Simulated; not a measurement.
# SrMnO3 (Pm-3m): seeking the equilibrium cell, part 4 of 4

Aim: the volume at which the pressure of SrMnO3 (Pm-3m) vanishes.

DFT r²SCAN, scalar-relativistic, plane waves, PAW. The steps go on from the part before.

### Step 7. Next volume, run 6

Contents of input.yaml:

```yaml
crystal:
  lattice:
    - [3.8028171088, 0.0, 0.0]
    - [0.0, 3.8028171088, 0.0]
    - [0.0, 0.0, 3.8028171088]
  atoms:
    - { symbol: Sr, position: [0.5, 0.5, 0.5] }
    - { symbol: Mn, position: [0.0, 0.0, 0.0], spin: 2.7 }
    - { symbol: O, position: [0.5, 0.0, 0.0] }
    - { symbol: O, position: [0.0, 0.5, 0.0] }
    - { symbol: O, position: [0.0, 0.0, 0.5] }
basis:
  ecutwfc: 500
  ecutrho_ratio: 4
kpoints:
  mp_grid: { grid: [8, 8, 8] }
hamiltonian:
  xc: r2scan
scf:
  occupations: { method: gaussian, width: 0.05 }
output:
  forces: true
  stress: true
  eigenvalues: true
  populations: true
magnetization:
  spin_polarized: true
```

Command:

```console
$ dft run input.yaml --threads 4 --pin off --max-ram 10240MiB --backend cpu --events-out ev --progress --plain --runs-dir out
```

The log of the run:

```text
Warning: RAYON_NUM_THREADS=4 ignored (pool sized by the plan → 4); use --threads N
Engine: dft, x86_64-unknown-linux-gnu
Pseudopotentials: kind: paw
Pseudopotential: Sr, paw, valence charge 10, recommended cutoff 500 eV (meta_gga), Sr.paw
Pseudopotential: Mn, paw, valence charge 15, recommended cutoff 500 eV (meta_gga), Mn.paw
Pseudopotential: O, paw, valence charge 6, recommended cutoff 500 eV (meta_gga), O.paw
Functional definition: r2SCAN
  parameter k0 = 0.174
  parameter k1 = 0.065
  parameter a1 = 4.9479
  exchange = r2scan_x(k0 = k0, k1 = k1, a1 = a1)
  correlation = r2scan_c
Crystal: 5 atoms, lattice volume = 54.994 Å³
Basis set: ecut = 500 eV, 1365 PW (Γ), exchange–correlation on 120×120×120 points (64 copies of the dense FFT grid, shifted against one another)
Bands: 28, of which v1, the nominal top of the filled ones, is band 22 counted from 1 (21 counted from 0)
Symmetry: 48 space group operations
Space group: Pm-3m (ITA 221), of the structure as read, at distance tolerance 3.8e-5 Å
Magnetic group: BNS 221.92 (UNI 1594), of the structure as read, at distance tolerance 3.8e-5 Å
k-points: 35 of 512
Non-local potential: Sr, projectors of the file, l = 0: 3, l = 1: 2, l = 2: 2
Non-local potential: Mn, projectors of the file, l = 0: 3, l = 1: 2, l = 2: 3, l = 3: 1
Non-local potential: O, projectors of the file, l = 0: 2, l = 1: 2, l = 2: 1
PAW form: soft (Blöchl's): semilocal exchange-correlation on the pseudo side does not see the compensation charge
PAW frozen core: Sr, regenerated for the run's functional (the file was generated under x = pbe(κ = 0.804, μ = 0.2195149727645171), c = pbe(β = 0.06672455060314922))
PAW frozen core: Mn, regenerated for the run's functional (the file was generated under x = pbe(κ = 0.804, μ = 0.2195149727645171), c = pbe(β = 0.06672455060314922))
PAW frozen core: O, regenerated for the run's functional (the file was generated under x = pbe(κ = 0.804, μ = 0.2195149727645171), c = pbe(β = 0.06672455060314922))
PAW one-centre angular grid: Sr, 302 points (default); XC on 160 Gauss nodes
PAW one-centre angular grid: Mn, 590 points (default); XC on 160 Gauss nodes
PAW one-centre angular grid: O, 302 points (default); XC on 160 Gauss nodes
Initial density: superposition of atomic densities (chi_scale 0.1, normalization cell, long waves kept (reshape's long-wave potential 0.00 eV rms))
Starting moments: Σ|m| = 2.7 μB on 1 of 5 sites
Initial wavefunctions: pseudopotential atomic-orbital guess
Functional: x = r2scan, c = r2scan; τ floored in thin density (d = 2e-4 eV/Å³)
iter 1 solved again at ethr=2.88e-3 eV; its pass at ethr=3.10e-3 eV (dr2=1.24e0 eV) is discarded
SCF iter   1: F=—  HF=-9169.458520 eV  |F-HF|=—  |Δ(HF+E_count)|=         —  Δρ=5.14e-2 (↑5.14e-2 ↓4.15e-2)  dr2=1.32e0  dr2_τ=5.62e-2  dr2_m=6.48e-1  M=3.000 μB ∫|m|=3.184 μB  β_m=1.00  ethr=2.88e-3  ⟨swp⟩=2.0  Hψ=12550  notcnv=0
Mixer restart at iter 1: flushing history
preconditioner: auto → Kerker (q_TF=auto, 2.619 Å⁻¹)  [metal: Δε(μ)=0.018 eV  Ē_g=13.466 eV  σ=0.050 eV  W_gap=0.20  n_scr=18 (ndim 8)  ℏωp=28.8 eV  f_vac=0.000  D(μ)=1.65/eV (n_scr^D=6)]
spin=Collinear: Kerker preconditioning applied to the charge; magnetization (m = ρ↑ − ρ↓) channel mixes plain (no charge-response kernel on spin).
SCF iter   2: F=—  HF=-9169.551772 eV  |F-HF|=—  |Δ(HF+E_count)|=   9.33e-2  Δρ=2.40e-2 (↑2.40e-2 ↓2.15e-2)  dr2=7.64e-1  dr2_τ=1.11e-2  dr2_m=8.57e-3  M=3.000 μB ∫|m|=3.190 μB  β_m=1.00  ethr=2.88e-3  ⟨swp⟩=2.0  Hψ=4333  notcnv=0  defer=134  κ⁻¹=1.0e0(r=1)
SCF iter   3: F=—  HF=-9169.710118 eV  |F-HF|=—  |Δ(HF+E_count)|=   1.58e-1  Δρ=1.58e-2 (↑1.55e-2 ↓1.58e-2)  dr2=4.13e-1  dr2_τ=5.73e-3  dr2_m=6.94e-4  M=3.016 μB ∫|m|=3.198 μB  β_m=1.00  ethr=1.78e-3  ⟨swp⟩=2.1  Hψ=2376  notcnv=0  defer=137  κ⁻¹=7.6e-2(r=2)
SCF iter   4: F=—  HF=-9169.924005 eV  |F-HF|=—  |Δ(HF+E_count)|=   2.14e-1  Δρ=5.58e-3 (↑5.58e-3 ↓4.58e-3)  dr2=4.84e-2  dr2_τ=6.97e-4  dr2_m=1.71e-3  M=3.064 μB ∫|m|=3.227 μB  β_m=1.00  ethr=9.61e-4  ⟨swp⟩=2.6  Hψ=3957  notcnv=0  defer=138  κ⁻¹=8.3e-3(r=3)
SCF iter   5: F=—  HF=-9169.916114 eV  |F-HF|=—  |Δ(HF+E_count)|=         —  Δρ=4.05e-3 (↑3.07e-3 ↓4.05e-3)  dr2=1.61e-2  dr2_τ=3.61e-4  dr2_m=9.32e-4  M=3.059 μB ∫|m|=3.218 μB  β_m=1.00  ethr=1.13e-4  ⟨swp⟩=2.1  Hψ=4138  notcnv=0  defer=136
Mixer restart at iter 5: flushing history
SCF iter   6: F=—  HF=-9169.921107 eV  |F-HF|=—  |Δ(HF+E_count)|=   4.99e-3  Δρ=2.65e-3 (↑2.53e-3 ↓2.65e-3)  dr2=1.02e-2  dr2_τ=1.87e-4  dr2_m=2.29e-5  M=3.058 μB ∫|m|=3.216 μB  β_m=1.00  ethr=3.75e-5  ⟨swp⟩=1.7  Hψ=2151  notcnv=0  defer=135  κ⁻¹=1.0e0(r=1)
SCF iter   7: F=—  HF=-9169.925546 eV  |F-HF|=—  |Δ(HF+E_count)|=   4.44e-3  Δρ=1.20e-3 (↑1.20e-3 ↓1.08e-3)  dr2=2.41e-3  dr2_τ=3.21e-5  dr2_m=8.23e-5  M=3.063 μB ∫|m|=3.221 μB  β_m=1.00  ethr=2.37e-5  ⟨swp⟩=2.0  Hψ=3710  notcnv=0  defer=135  κ⁻¹=7.1e-2(r=2)
SCF iter   8: F=—  HF=-9169.922054 eV  |F-HF|=—  |Δ(HF+E_count)|=         —  Δρ=1.23e-3 (↑1.23e-3 ↓8.21e-4)  dr2=1.74e-3  dr2_τ=1.63e-5  dr2_m=1.21e-4  M=3.079 μB ∫|m|=3.242 μB  β_m=1.00  ethr=5.60e-6  ⟨swp⟩=2.0  Hψ=3645  notcnv=0  defer=135
Mixer restart at iter 8: flushing history
SCF iter   9: F=—  HF=-9169.922881 eV  |F-HF|=—  |Δ(HF+E_count)|=   8.27e-4  Δρ=3.45e-4 (↑3.45e-4 ↓3.36e-4)  dr2=2.35e-4  dr2_τ=6.18e-6  dr2_m=5.27e-6  M=3.076 μB ∫|m|=3.240 μB  β_m=1.00  ethr=4.05e-6  ⟨swp⟩=2.6  Hψ=3128  notcnv=0  defer=135  κ⁻¹=1.0e0(r=1)
SCF iter  10: F=—  HF=-9169.924295 eV  |F-HF|=—  |Δ(HF+E_count)|=   1.41e-3  Δρ=3.68e-4 (↑3.68e-4 ↓2.55e-4)  dr2=1.21e-4  dr2_τ=2.65e-6  dr2_m=7.89e-6  M=3.072 μB ∫|m|=3.236 μB  β_m=1.00  ethr=5.47e-7  ⟨swp⟩=2.4  Hψ=2868  notcnv=0  defer=135  κ⁻¹=3.8e-2(r=2)
SCF iter  11: F=—  HF=-9169.924934 eV  |F-HF|=—  |Δ(HF+E_count)|=   6.38e-4  Δρ=2.91e-4 (↑2.91e-4 ↓2.28e-4)  dr2=1.07e-4  dr2_τ=1.72e-6  dr2_m=2.38e-6  M=3.070 μB ∫|m|=3.234 μB  β_m=1.00  ethr=2.80e-7  ⟨swp⟩=1.7  Hψ=2467  notcnv=0  defer=135  κ⁻¹=1.7e-3(r=3)
SCF iter  12: F=—  HF=-9169.925828 eV  |F-HF|=—  |Δ(HF+E_count)|=   8.95e-4  Δρ=1.72e-4 (↑1.72e-4 ↓1.36e-4)  dr2=5.88e-5  dr2_τ=5.17e-7  dr2_m=6.25e-7  M=3.067 μB ∫|m|=3.230 μB  β_m=1.00  ethr=2.49e-7  ⟨swp⟩=2.0  Hψ=3611  notcnv=0  defer=135  κ⁻¹=2.0e-4(r=4)
SCF iter  13: F=—  HF=-9169.926059 eV  |F-HF|=—  |Δ(HF+E_count)|=   2.30e-4  Δρ=8.59e-5 (↑8.59e-5 ↓6.92e-5)  dr2=1.86e-5  dr2_τ=1.36e-7  dr2_m=3.96e-7  M=3.065 μB ∫|m|=3.228 μB  β_m=1.00  ethr=1.37e-7  ⟨swp⟩=2.0  Hψ=3139  notcnv=0  defer=135  κ⁻¹=1.3e-4(r=5)
SCF iter  14: F=—  HF=-9169.926066 eV  |F-HF|=—  |Δ(HF+E_count)|=   7.83e-6  Δρ=7.11e-5 (↑7.11e-5 ↓6.05e-5)  dr2=6.49e-6  dr2_τ=7.01e-8  dr2_m=1.35e-7  M=3.064 μB ∫|m|=3.226 μB  β_m=1.00  ethr=4.32e-8  ⟨swp⟩=2.0  Hψ=3440  notcnv=0  defer=135  κ⁻¹=6.2e-5(r=6)
SCF iter  15: F=—  HF=-9169.926076 eV  |F-HF|=—  |Δ(HF+E_count)|=   9.82e-6  Δρ=4.85e-5 (↑4.85e-5 ↓3.07e-5)  dr2=2.09e-6  dr2_τ=3.23e-8  dr2_m=7.53e-8  M=3.065 μB ∫|m|=3.227 μB  β_m=1.00  ethr=1.51e-8  ⟨swp⟩=2.0  Hψ=2527  notcnv=0  defer=135  κ⁻¹=4.1e-5(r=7)
SCF iter  16: F=—  HF=-9169.926081 eV  |F-HF|=—  |Δ(HF+E_count)|=   4.42e-6  Δρ=1.24e-5 (↑6.60e-6 ↓1.24e-5)  dr2=1.76e-7  dr2_τ=4.22e-9  dr2_m=8.26e-9  M=3.065 μB ∫|m|=3.227 μB  β_m=1.00  ethr=4.87e-9  ⟨swp⟩=2.0  Hψ=3312  notcnv=0  defer=135  κ⁻¹=2.0e-5(r=8)
SCF iter  17: F=—  HF=-9169.926081 eV  |F-HF|=—  |Δ(HF+E_count)|=   7.44e-8  Δρ=6.66e-6 (↑6.66e-6 ↓3.89e-6)  dr2=2.21e-8  dr2_τ=6.47e-10  dr2_m=2.64e-9  M=3.065 μB ∫|m|=3.227 μB  β_m=1.00  ethr=4.10e-10  ⟨swp⟩=2.0  Hψ=3416  notcnv=0  defer=135  κ⁻¹=1.6e-5(r=8)
SCF iter  18: F=—  HF=-9169.926081 eV  |F-HF|=—  |Δ(HF+E_count)|=   2.69e-7  Δρ=3.42e-6 (↑3.32e-6 ↓3.42e-6)  dr2=6.23e-9  dr2_τ=3.58e-10  dr2_m=1.67e-10  M=3.065 μB ∫|m|=3.227 μB  β_m=1.00  ethr=5.13e-11  ⟨swp⟩=2.2  Hψ=2865  notcnv=0  defer=135  κ⁻¹=1.8e-5(r=8)
SCF iter  19: F=—  HF=-9169.926081 eV  |F-HF|=—  |Δ(HF+E_count)|=   3.71e-7  Δρ=2.54e-6 (↑2.54e-6 ↓2.16e-6)  dr2=4.27e-9  dr2_τ=1.21e-10  dr2_m=1.45e-10  M=3.065 μB ∫|m|=3.227 μB  β_m=1.00  ethr=1.45e-11  ⟨swp⟩=2.0  Hψ=3433  notcnv=0  defer=135  κ⁻¹=8.7e-6(r=8)
SCF iter  20: F=-9169.926082 eV  HF=-9169.926082 eV  |F-HF|=3.81e-8  |Δ(HF+E_count)|=   1.62e-7  Δρ=6.03e-6 (↑6.03e-6 ↓4.06e-6)  dr2=4.83e-8  dr2_τ=3.53e-10  dr2_m=2.21e-9  M=3.065 μB ∫|m|=3.227 μB  ethr=9.94e-12  ⟨swp⟩=8.2  Hψ=7758  notcnv=0
SCF 1 converged in 20 iterations: F = -9169.926082 eV  dr2 = 4.83e-8
this state was not tested for a lower state beside it, because the mixer in use, unlike msr1, does not test its closes by its own steps (another_mixer; see scf.mixing.algorithm and scf.lower_state_search)
SCF converged after 20 iterations
Magnetization: 3.0653 μB (23.0327 up, 19.9673 down)
Absolute magnetization: 3.2427 μB (∫|ρ↑−ρ↓|, with the PAW one-centre terms)
Spin contamination: 0.0415 ħ² per cell (⟨S²⟩ above its minimum at these occupations)
Per-site moments (μB) at R_I (Å): [(0.005139525694343068, 1.109211578163439), (2.466202762996763, 0.78433102869), (0.08071282442906881, 0.78433102869), (0.08071282442906842, 0.78433102869), (0.08071282442906799, 0.78433102869)]
Free energy (F): -9169.926082 eV
Harris-Foulkes:  -9169.926082 eV  (|F-HF|=3.81e-8)
Internal energy: -9169.925060 eV  (E = F + TS)
E sigma→0 (E₀):  -9169.925571 eV
Entropy (-TS):   -0.001022 eV (-0.204 meV/atom)
Fermi energy:    10.590899 eV
--- Per-component energies (eV) ---
  E_band       = -336.989128
  E_kinetic    = 1078.333668
  E_local      = -3713.835197  (includes V_loc(G=0)·N_el)
  E_nonlocal   = 581.998557
  E_hartree    = 1395.655785
  E_xc         = -496.470015
  E_vxc        = -659.529679  (∫ρ·V_xc dr)
  E_paw        = -4500.263126  (= ΣΔE_a)
  E_vpaw       = -455.640655  (= ΣTr[D̂ρ^β])
  E_aug_tail   = 0.003249  (compensation charges beyond the density's cutoff)
  E_vtau       = 40.378510  (kinetic-family band-sum trace: ∫τ·v_τ [+ j·A + Jᵃ·Aᵃ] dr)
  E_ewald      = -3514.823078
  E_core_change = -0.524902  (= ΣΔE_core)
  E_smearing   = -0.001022  (= −TS)
  E_closure    = 0.000000  (closes the sum)
  Σ components = -9169.926082   (vs F -9169.926082, Δ=0.00e0)
--- Forces (eV/Å), atoms counted from 1 ---
  atom   1  Sr     0.00000000    -0.00000000    -0.00000000
  atom   2  Mn    -0.00000000     0.00000000    -0.00000000
  atom   3  O     -0.00000000    -0.00000000     0.00000000
  atom   4  O      0.00000000     0.00000000    -0.00000000
  atom   5  O      0.00000000    -0.00000000     0.00000000
  max |Σ_I F_I| component: 2.91e-29 eV/Å
--- Stress (GPa, compression-positive) ---
        0.027873       0.000000      -0.000000
        0.000000       0.027873       0.000000
       -0.000000       0.000000       0.027873
  P = ⅓ Tr σ = 0.0279 GPa (0.279 kbar)
--- Band table (eV; the first three rows and the last of 70) ---
  k-point 0 ↑: bands = ["-74.2106", "-41.6523", "-41.6523", "-41.6523", "-22.7890", "-8.7240", "-7.2889", "-7.2889", "-4.2019", "-4.2019", "-4.2019", "6.5672", "6.5672", "6.5672", "7.4276", "7.4276", "7.4276", "8.9795", "8.9795", "8.9795", "9.9023", "9.9023", "9.9023", "10.5637", "10.5637", "16.8173", "16.8173", "18.3778"]
  k-point 1 ↑: bands = ["-74.2106", "-41.6531", "-41.6523", "-41.6523", "-22.7836", "-8.7126", "-7.3323", "-7.2825", "-4.1904", "-4.1904", "-4.1107", "6.2549", "6.5211", "6.5211", "7.2651", "7.2651", "7.4317", "8.8433", "9.1187", "9.1187", "9.1541", "9.9208", "9.9208", "10.5658", "11.4187", "17.1001", "17.1082", "18.7522"]
  k-point 2 ↑: bands = ["-74.2106", "-41.6550", "-41.6521", "-41.6521", "-22.7706", "-8.7065", "-7.3937", "-7.2670", "-4.1626", "-4.1626", "-3.9094", "5.5703", "6.4147", "6.4147", "6.9533", "6.9533", "7.4416", "8.3810", "8.5414", "9.3048", "9.3048", "10.0382", "10.0382", "10.5697", "12.3947", "17.8129", "17.8594", "19.7304"]
  k-point 34 ↓: bands = ["-70.2922", "-37.7449", "-37.7449", "-37.7449", "-22.6898", "-7.1690", "-7.1690", "-7.1690", "-4.5270", "-4.5270", "-4.5270", "4.2341", "5.4966", "5.4966", "6.7341", "6.7341", "6.7341", "10.6621", "10.6621", "10.6621", "14.1030", "14.1030", "14.1030", "16.7948", "16.7948", "18.7099", "18.7099", "18.7099"]
--- Löwdin populations: 5 sites ---
  site symbol       q [e]    m [muB]
     0     Sr      8.2649     0.0110
     1     Mn     13.5912     2.6769
     2      O      6.9360     0.1178
     3      O      6.9360     0.1178
     4      O      6.9360     0.1178
  spilling = 0.007813 (of n_electrons = 43.000000)
```

Wall time 9.5 s (4 threads of Intel Xeon at 2.70GHz, shared host); peak memory 0.61 GiB.

Result: volume 10.999 Å³/atom, pressure 0.03 GPa, a metal on this mesh, moments in the atoms' spheres Mn 2.47; O 0.08 μB.

### Step 8. The runs together

```tsv
run	functional	volume (Å³/atom)	pressure (GPa)	energy from the first of its functional (meV/atom)	k mesh
1	PBE	11.028	4.03	0.0	6×6×6
2	PBE	11.325	-0.62	-3.1	6×6×6
3	PBE	11.283	0.00	-3.2	6×6×6
4	r2SCAN	11.283	-4.35	0.0	8×8×8
5	r2SCAN	10.955	0.72	-3.7	8×8×8
6	r2SCAN	10.999	0.03	-3.8	8×8×8
```

The functional changes along the chain: a cheaper one finds the volume first.

### Step 9. Summary of results

The summary covers parts 1 to 4. Changes of volume or cell count from the first structure of part 1.

| quantity | value |
| --- | --- |
| volume | 10.999 Å³/atom |
| pressure | 0.03 GPa |
| conventional cell | a = 3.803 Å, b = 3.803 Å, c = 3.803 Å, α = 90.00°, β = 90.00°, γ = 90.00° |
| gap on the mesh | none (metal) |
| moments in the spheres | Mn 2.47; O 0.08 μB |

**Reading.** The volume went from 11.03 to 11.00 Å³/atom (-0.3 %), where 0.03 GPa is left. Only the order of the starting moments is followed; others weren't tried in this session.
